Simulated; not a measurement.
Wanted: the native input for a run.

```yaml
Task: single point
Functional: r2SCAN
Potentials_or_basis: built-in PAW
Cutoff: "500 eV (not typed: the program's choice for these potentials)"
k_mesh: 7 × 7 × 7
Occupations: gaussian, width 0.05 eV
Spin: no spin polarisation
Hubbard_terms: Ni d U = 6 eV, Pd d U = 6 eV
Hubbard_projectors: ortho-atomic (the default)
Double_counting: fll (the default)
```

The system is NiPdO2.

```xyz
4
Lattice="1.6360 0.9445 6.1767 -1.6360 0.9445 6.1767 0.0000 -1.8891 6.1767" Properties=species:S:1:pos:R:3 pbc="T T T"
Pd    0.0000    0.0000    0.0000
Ni    0.0000    0.0000    9.2651
O     0.0000    0.0000    1.9753
O     0.0000    0.0000   16.5549
```

The cell was built by a generator and needn't be a form met in nature.

The input as run:

input.yaml

```yaml
crystal:
  lattice:
    - [1.63597259, 0.94452921, 6.17674138]
    - [-1.63597259, 0.94452921, 6.17674138]
    - [0.0, -1.88905843, 6.17674138]
  atoms:
    - { symbol: Pd, position: [0.0, 0.0, 0.0] }
    - { symbol: Ni, position: [0.5, 0.5, 0.5] }
    - { symbol: O, position: [0.1066, 0.1066, 0.1066] }
    - { symbol: O, position: [0.8934, 0.8934, 0.8934] }
hamiltonian:
  xc: r2scan
  pseudopotentials: { kind: paw }
  hubbard:
    sites:
      - { species: Ni, l: d, u_eff: 6.0 }
      - { species: Pd, l: d, u_eff: 6.0 }
kpoints:
  mp_grid: { grid: [7, 7, 7] }
scf:
  occupations: { method: gaussian, width: 0.05 }
output:
  forces: true
  stress: true
  eigenvalues: true
  write_density: true
  write_potential: true
  elf: true
  volumetric_format: npy
```

Potentials or basis: built-in PAW.

Command:

```sh
$ dft run input.yaml --threads 2 --pin off --max-ram 5632MiB --backend cpu --events-out ev --progress --plain --runs-dir out
```

It gave:

```yaml
Pressure: -24.6 GPa
Largest_force: 2.442 eV/Å
Band_gap_on_the_k_mesh: none (metal or under the smearing width)
```

Caveat: the run has no spin polarisation; U without spin polarisation on a metal has little footing; the PAW data sets come from PBE, with cores solved anew for the run's functional, which leaves a small shift of forces and pressure; forces of over 1 eV/Å show positions far from the minimum, so gaps and moduli don't describe the material at rest.

It took 13 s on 2 threads of Arm Neoverse V1, with other jobs on the host, peak memory 0.57 GiB.
